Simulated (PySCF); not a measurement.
# C4H11ClOSi: runs on many settings, part 2 of 2

PySCF 2.14.0. Atoms count from 0. The steps go on from the part before.

## Step 5: Ultraviolet spectrum: PBE0/def2-SVP

Job settings and geometry (Å):

```
{"job": {"kind": "uv", "xc": "PBE0", "basis": "def2-SVP", "nstates": 3, "ntriplets": 5, "tda": true, "scf": {"guess": "atom", "conv": 1e-08}}, "charge": 0, "multiplicity": 1}
C      2.800622     0.996837    -1.218886
C      1.388241     1.104455    -0.660843
C      0.786497    -0.269267    -0.387083
O     -0.511084    -0.121589     0.123169
Si    -1.558455    -1.266428     0.568067
C     -3.044631    -0.224743     1.132602
Cl    -4.326524    -1.333464     1.668909
H      3.450752     0.482308    -0.515348
H      3.207948     1.986698    -1.405298
H      2.801414     0.441659    -2.153848
H      1.395305     1.671957     0.271066
H      0.744016     1.630096    -1.367463
H      0.749191    -0.859038    -1.310314
H      1.401285    -0.818025     0.335871
H     -1.942786    -2.137746    -0.545073
H     -1.059099    -2.082032     1.677805
H     -2.820339     0.422221     1.976616
H     -3.471113     0.382417     0.338411
```

Method: TDA PBE0/def2-SVP, vertical, gas phase, core orbitals frozen in the response.

The log of the run:

```text
final grid: 138808 points
cycle   1  E = -982.7290283456  dE =  1.669e+00  |g| = 1.118e+00  |ddm| = 4.298e+00
cycle   2  E = -982.5147334695  dE =  2.143e-01  |g| = 1.479e+00  |ddm| = 2.986e+00
cycle   3  E = -983.0246916907  dE = -5.100e-01  |g| = 2.172e-01  |ddm| = 2.067e+00
cycle   4  E = -983.0336035601  dE = -8.912e-03  |g| = 6.258e-02  |ddm| = 2.593e-01
cycle   5  E = -983.0344485279  dE = -8.450e-04  |g| = 1.314e-02  |ddm| = 6.917e-02
cycle   6  E = -983.0344882042  dE = -3.968e-05  |g| = 4.325e-03  |ddm| = 1.914e-02
cycle   7  E = -983.0344928689  dE = -4.665e-06  |g| = 9.225e-04  |ddm| = 4.666e-03
cycle   8  E = -983.0344930849  dE = -2.161e-07  |g| = 1.940e-04  |ddm| = 1.080e-03
cycle   9  E = -983.0344930937  dE = -8.741e-09  |g| = 6.663e-05  |ddm| = 2.362e-04
converged SCF energy = -983.0344930937

Static polarisability (au): isotropic 77.636, principal 64.904 69.234 98.770

Singlet excitations
state   eV       nm        f      main configurations
  1   7.2000    172.2   0.00436   H->L 0.86, H->L+1 0.09
  2   7.4539    166.3   0.00170   H-1->L 0.79, H-2->L 0.18
  3   7.6507    162.1   0.00008   H-2->L 0.63, H-1->L+1 0.13, H-1->L 0.13

Triplet excitations (Tamm-Dancoff, eV): 6.4644 6.8441 7.1139 7.2652 7.9031
```

Run time: 18 s. Hardware: 1 thread of Intel Xeon Platinum 8488C, shared host; peak memory 0.73 GiB.

Key values: HOMO -7.77 eV, LUMO 0.85 eV; lowest singlet 7.20 eV.

## Step 6: Spin-spin couplings: BHandHLYP/STO-3G

The job, as its differences from that of step 5:

```diff
@@ -1,2 +1,2 @@
-{"job": {"kind": "uv", "xc": "PBE0", "basis": "def2-SVP", "nstates": 3, "ntriplets": 5, "tda": true, "scf": {"guess": "atom", "conv": 1e-08}}, "charge": 0, "multiplicity": 1}
+{"job": {"kind": "j", "xc": "BHandHLYP", "basis": "STO-3G", "scf": {"level_shift": 0.9, "diis": false, "max_cycle": 88}}, "charge": 0, "multiplicity": 1}
 C      2.800622     0.996837    -1.218886
```

With the program's defaults for keys left out, this is: BHandHLYP/STO-3G indirect spin-spin coupling, non-relativistic, gas phase.

The log of the run:

```text
final grid: 138808 points
cycle   1  E = -972.4089704459  dE =  4.529e-01  |g| = 6.887e-01  |ddm| = 4.935e+00
cycle   2  E = -972.5718513856  dE = -1.629e-01  |g| = 2.054e-01  |ddm| = 8.069e-01
cycle   3  E = -972.5895291548  dE = -1.768e-02  |g| = 1.036e-01  |ddm| = 2.550e-01
cycle   4  E = -972.5942921194  dE = -4.763e-03  |g| = 5.827e-02  |ddm| = 1.335e-01
cycle   5  E = -972.5958507788  dE = -1.559e-03  |g| = 3.400e-02  |ddm| = 7.740e-02
cycle   6  E = -972.5964021923  dE = -5.514e-04  |g| = 2.053e-02  |ddm| = 4.658e-02
cycle   7  E = -972.5966109023  dE = -2.087e-04  |g| = 1.280e-02  |ddm| = 2.895e-02
cycle   8  E = -972.5966948759  dE = -8.397e-05  |g| = 8.220e-03  |ddm| = 1.852e-02
cycle   9  E = -972.5967304947  dE = -3.562e-05  |g| = 5.410e-03  |ddm| = 1.215e-02
cycle  10  E = -972.5967462829  dE = -1.579e-05  |g| = 3.633e-03  |ddm| = 8.135e-03
cycle  11  E = -972.5967535369  dE = -7.254e-06  |g| = 2.480e-03  |ddm| = 5.542e-03
cycle  12  E = -972.5967569679  dE = -3.431e-06  |g| = 1.715e-03  |ddm| = 3.827e-03
cycle  13  E = -972.5967586288  dE = -1.661e-06  |g| = 1.199e-03  |ddm| = 2.672e-03
cycle  14  E = -972.5967594480  dE = -8.192e-07  |g| = 8.448e-04  |ddm| = 1.882e-03
cycle  15  E = -972.5967598582  dE = -4.102e-07  |g| = 5.994e-04  |ddm| = 1.334e-03
cycle  16  E = -972.5967600660  dE = -2.078e-07  |g| = 4.276e-04  |ddm| = 9.516e-04
cycle  17  E = -972.5967601723  dE = -1.063e-07  |g| = 3.064e-04  |ddm| = 6.815e-04
cycle  18  E = -972.5967602272  dE = -5.483e-08  |g| = 2.203e-04  |ddm| = 4.899e-04
cycle  19  E = -972.5967602556  dE = -2.844e-08  |g| = 1.588e-04  |ddm| = 3.531e-04
cycle  20  E = -972.5967602704  dE = -1.483e-08  |g| = 1.148e-04  |ddm| = 2.551e-04
cycle  21  E = -972.5967602782  dE = -7.765e-09  |g| = 8.308e-05  |ddm| = 1.846e-04
cycle  22  E = -972.5967602823  dE = -4.079e-09  |g| = 6.023e-05  |ddm| = 1.338e-04
cycle  23  E = -972.5967602844  dE = -2.146e-09  |g| = 4.372e-05  |ddm| = 9.714e-05
cycle  24  E = -972.5967602856  dE = -1.137e-09  |g| = 3.177e-05  |ddm| = 7.057e-05
cycle  25  E = -972.5967602862  dE = -6.012e-10  |g| = 2.310e-05  |ddm| = 5.131e-05
level shift removed, Fock matrix diagonalised once more
converged SCF energy = -972.5967602862

Indirect spin-spin couplings (Hz)
  i      j    bonds     total        FC       PSO       DSO        SD
  0 C    1 C    1     29.296    29.733    -0.616     0.180         -
  0 C    2 C    2     -1.218    -1.213    -0.029     0.024         -
  0 C    3 O    3     -1.505    -1.542     0.011     0.025         -
  0 C    4 Si   4     -0.270    -0.294    -0.002     0.036    -0.010
  0 C    7 H    1    111.392   110.791    -0.115     0.716         -
  0 C    8 H    1    111.836   111.260    -0.108     0.684         -
  0 C    9 H    1    111.398   110.797    -0.115     0.716         -
  0 C   10 H    2     -5.524    -5.334     0.008    -0.198         -
  0 C   11 H    2     -5.524    -5.334     0.008    -0.199         -
  0 C   12 H    3      0.680     0.652    -0.011     0.038         -
  0 C   13 H    3      0.674     0.648    -0.010     0.037         -
  1 C    2 C    1     30.898    31.388    -0.735     0.246         -
  1 C    3 O    2     -3.274    -3.248     0.003    -0.029         -
  1 C    4 Si   3     -2.216    -2.209    -0.001     0.050    -0.057
  1 C    5 C    4     -0.184    -0.176     0.008    -0.016         -
  1 C    7 H    2     -5.552    -5.397     0.009    -0.164         -
  1 C    8 H    2     -5.074    -4.918     0.021    -0.178         -
  1 C    9 H    2     -5.545    -5.389     0.009    -0.165         -
  1 C   10 H    1    113.254   112.417    -0.153     0.990         -
  1 C   11 H    1    113.266   112.429    -0.153     0.990         -
  1 C   12 H    2     -4.149    -4.056    -0.029    -0.063         -
  1 C   13 H    2     -4.136    -4.043    -0.029    -0.064         -
  2 C    3 O    1     10.381     9.500     1.072    -0.190         -
  2 C    4 Si   2      1.821     1.584     0.190     0.041     0.006
  2 C    5 C    3      2.675     2.730     0.007    -0.062         -
  2 C    7 H    3      1.182     1.050     0.030     0.102         -
  2 C    8 H    3      5.998     6.248     0.122    -0.372         -
  2 C    9 H    3      1.178     1.048     0.030     0.101         -
  2 C   10 H    2     -6.115    -6.092    -0.018    -0.006         -
  2 C   11 H    2     -6.116    -6.092    -0.018    -0.006         -
  2 C   12 H    1    113.266   112.363    -0.303     1.206         -
  2 C   13 H    1    113.317   112.414    -0.303     1.206         -
  2 C   14 H    3     -0.717    -0.596    -0.037    -0.084         -
  2 C   15 H    3     -0.711    -0.591    -0.037    -0.083         -
  2 C   16 H    4     -0.439    -0.241    -0.000    -0.198         -
  2 C   17 H    4     -0.439    -0.241    -0.000    -0.198         -
  3 O    4 Si   1    -21.114   -15.277    -5.807     0.082    -0.112
  3 O    5 C    2     -9.149    -9.126    -0.000    -0.022         -
  3 O    7 H    4      0.247     0.197    -0.035     0.085         -
  3 O    8 H    4     -0.698    -0.785    -0.039     0.126         -
  3 O    9 H    4      0.247     0.197    -0.035     0.085         -
  3 O   10 H    3      0.051     0.206    -0.059    -0.096         -
  3 O   11 H    3      0.048     0.203    -0.059    -0.096         -
  3 O   12 H    2     -1.264    -0.969    -0.271    -0.025         -
  3 O   13 H    2     -1.261    -0.965    -0.270    -0.025         -
  3 O   14 H    2     -0.737    -0.780    -0.091     0.135         -
  3 O   15 H    2     -0.722    -0.766    -0.090     0.135         -
  3 O   16 H    3      0.675     0.793    -0.057    -0.061         -
  3 O   17 H    3      0.675     0.793    -0.057    -0.061         -
  4 Si   5 C    1    -49.332   -48.958     1.158    -0.125    -1.407
  4 Si   7 H    5      0.151     0.035     0.018     0.107    -0.008
  4 Si   8 H    5     -0.219    -0.357    -0.005     0.162    -0.019
  4 Si   9 H    5      0.151     0.035     0.018     0.107    -0.008
  4 Si  10 H    4      0.470     0.333     0.026     0.159    -0.048
  4 Si  11 H    4      0.470     0.333     0.026     0.159    -0.048
  4 Si  12 H    3      0.581     0.285     0.263     0.041    -0.008
  4 Si  13 H    3      0.582     0.286     0.263     0.041    -0.008
  4 Si  14 H    1   -186.747  -187.061     0.869    -0.428    -0.127
  4 Si  15 H    1   -186.703  -187.017     0.869    -0.428    -0.127
  4 Si  16 H    2      5.598     5.561     0.029     0.035    -0.027
  4 Si  17 H    2      5.591     5.554     0.029     0.035    -0.027
  5 C   12 H    4     -0.458    -0.284     0.045    -0.219         -
  5 C   13 H    4     -0.460    -0.286     0.045    -0.219         -
  5 C   14 H    2      5.957     6.029     0.041    -0.113         -
  5 C   15 H    2      5.944     6.017     0.041    -0.113         -
  5 C   16 H    1    117.457   117.194    -0.828     1.091         -
  5 C   17 H    1    117.487   117.224    -0.828     1.091         -
  7 H    8 H    2    -16.415   -14.375     0.581    -2.621         -
  7 H    9 H    2    -16.117   -14.163     0.554    -2.509         -
  7 H   10 H    3      2.342     2.749     0.050    -0.457         -
  7 H   11 H    3     10.405    12.624     0.581    -2.799         -
  7 H   12 H    4     -0.509    -0.191     0.084    -0.402         -
  7 H   13 H    4      1.033    -0.082    -0.305     1.420         -
  7 H   14 H    6     -0.407     0.004     0.095    -0.505         -
  7 H   16 H    7     -0.234     0.001     0.066    -0.301         -
  7 H   17 H    7     -0.379     0.001     0.099    -0.479         -
  8 H    9 H    2    -16.427   -14.389     0.580    -2.618         -
  8 H   10 H    3      2.254     2.668     0.049    -0.462         -
  8 H   11 H    3      2.242     2.658     0.049    -0.465         -
  8 H   12 H    4     -1.647    -0.554     0.326    -1.420         -
  8 H   13 H    4     -1.646    -0.553     0.326    -1.419         -
  8 H   14 H    6     -0.555    -0.008     0.133    -0.680         -
  8 H   15 H    6     -0.555    -0.008     0.133    -0.680         -
  8 H   16 H    7     -0.249    -0.003     0.075    -0.321         -
  8 H   17 H    7     -0.249    -0.003     0.075    -0.321         -
  9 H   10 H    3     10.404    12.623     0.580    -2.800         -
  9 H   11 H    3      2.343     2.751     0.051    -0.459         -
  9 H   12 H    4      1.031    -0.084    -0.305     1.420         -
  9 H   13 H    4     -0.511    -0.190     0.085    -0.406         -
  9 H   15 H    6     -0.406     0.004     0.095    -0.505         -
  9 H   16 H    7     -0.379     0.001     0.099    -0.479         -
  9 H   17 H    7     -0.234     0.001     0.066    -0.301         -
 10 H   11 H    2    -15.965   -14.560     0.492    -1.897         -
 10 H   12 H    3      9.975    12.062     0.569    -2.655         -
 10 H   13 H    3      2.697     2.826     0.023    -0.152         -
 10 H   14 H    5     -0.987    -0.041     0.147    -1.093         -
 10 H   15 H    5     -0.411    -0.020     0.036    -0.427         -
 10 H   16 H    6      0.304    -0.003    -0.078     0.385         -
 11 H   12 H    3      2.694     2.821     0.023    -0.150         -
 11 H   13 H    3      9.975    12.061     0.568    -2.655         -
 11 H   14 H    5     -0.411    -0.020     0.036    -0.427         -
 11 H   15 H    5     -0.986    -0.041     0.147    -1.093         -
 11 H   17 H    6      0.304    -0.003    -0.078     0.386         -
 12 H   13 H    2    -11.241   -10.118     0.365    -1.488         -
 12 H   14 H    4      2.522     1.778    -0.187     0.931         -
 12 H   15 H    4     -0.170     0.469     0.056    -0.694         -
 12 H   16 H    5     -0.912     0.018     0.154    -1.084         -
 12 H   17 H    5     -0.418     0.048     0.055    -0.520         -
 13 H   14 H    4     -0.169     0.471     0.056    -0.696         -
 13 H   15 H    4      2.527     1.779    -0.187     0.935         -
 13 H   16 H    5     -0.416     0.048     0.055    -0.518         -
 13 H   17 H    5     -0.911     0.018     0.154    -1.083         -
 14 H   15 H    2     29.663    31.240     0.029    -1.606         -
 14 H   16 H    3      5.695     7.662     0.265    -2.232         -
 14 H   17 H    3     -0.536    -0.381     0.034    -0.188         -
 15 H   16 H    3     -0.527    -0.375     0.033    -0.186         -
 15 H   17 H    3      5.700     7.666     0.265    -2.232         -
 16 H   17 H    2    -14.740   -13.603     0.525    -1.662         -
```

Wall time 11 s (1 thread of Intel Xeon Platinum 8488C, shared host); peak memory 0.59 GiB.

The run ended normally, but its values are not to be used for the molecule: the basis STO-3G is minimal. Its HOMO lies at -6.09 eV, against -7.83 eV in step 4 (X3LYP/6-311G**), a different level, so the two don't compare directly.

## Step 7: Comparing the runs: electronic excitations

Excitations and ground-state properties, with basis size and wall time:

```csv
run,lowest singlet (eV),brightest (eV),f,gap (eV),α (Å³),μ (D),functions,time
PBE0/def2-SVPD,6.80,7.65,0.020,8.21,13.87,2.80,242,47 s
PBE0/def2-SVP,7.20,7.20,0.004,8.62,11.50,2.63,161,18 s
```

## Step 8: Outcome

This closing draws on all 2 parts.

| quantity | value |
| --- | --- |
| ¹³C shifts against TMS (PBE0/pcSseg-1) | 70.2, 30.3, 28.6, 11.0 ppm |
| ¹H shifts against TMS (PBE0/pcSseg-1, means over atoms taken as alike) | 4.75, 3.72, 3.09, 1.73, 0.91 ppm |
| ¹⁷O shifts against H2O (PBE0/pcSseg-1) | 34.7 ppm |
| ²⁹Si shifts against TMS (PBE0/pcSseg-1) | -27.8 ppm |
| ³⁵Cl shifts against HCl (PBE0/pcSseg-1) | -36 ppm |
| potential on the surface of density 0.002 e/bohr³, 1st and 99th percentile | -0.82 V and 0.99 V |
| lowest singlet (PBE0/def2-SVPD) | 6.80 eV (182 nm), f = 0.012 |
| brightest single state of those computed | state 6, 7.65 eV, f = 0.020 |
| lowest triplet | 6.20 eV |
| largest coupling of the table (X3LYP/6-311G**) | ¹J(Si,H) Si4–H14, -203.9 Hz (mean over like pairs) |
| range of the lowest singlet | 6.80 to 7.20 eV |
| property runs in this session | 5, of which 0 failed and 1 gave unsound results |

Single values in the summary come from the first sound run of each kind (PBE0/pcSseg-1; PBE0/def2-SVPD; X3LYP/6-311G**), which need not be the best level. C2 (sp3 CH2 bonded to O) lies farthest downfield among carbon, at 70.2 ppm; pulled downfield by the heteroatom. At PBE0/pcSseg-1: Shielding is most anisotropic at Cl6 (span 238 ppm, paramagnetic term -157 ppm). The lowest singlet, at 6.80 eV, is HOMO→LUMO 0.84, HOMO→LUMO+2 0.09 and is weak; of the 6 states computed, the strongest absorption comes from state 6 at 7.65 eV (the last computed, so partners may be missing). The lowest triplet lies 0.61 eV below the lowest singlet (triplets in Tamm-Dancoff, singlets in full TDDFT). In the run at X3LYP/6-311G**, the largest coupling of the table is Si4–H14 (mean over like pairs), -203.9 Hz, of which the Fermi-contact term gives -204.6 Hz. Couplings across rotatable bonds belong to this one conformer; where others are populated, the observed values are averages, and the simulated multiplets take (2 J gauche + J anti)/3 across rotating chain bonds. The lowest singlet runs from 6.80 eV (PBE0/def2-SVPD) to 7.20 eV (PBE0/def2-SVP), while the orbital gap spans 8.21 to 8.62 eV. Some runs use the Tamm-Dancoff approximation and others full TDDFT, which shifts states apart from functional and basis. The lowest state need not be the same one in every run. The runs solved for a few states only, so the brightest column depends on that window. Couplings from bases without tight functions are rough.
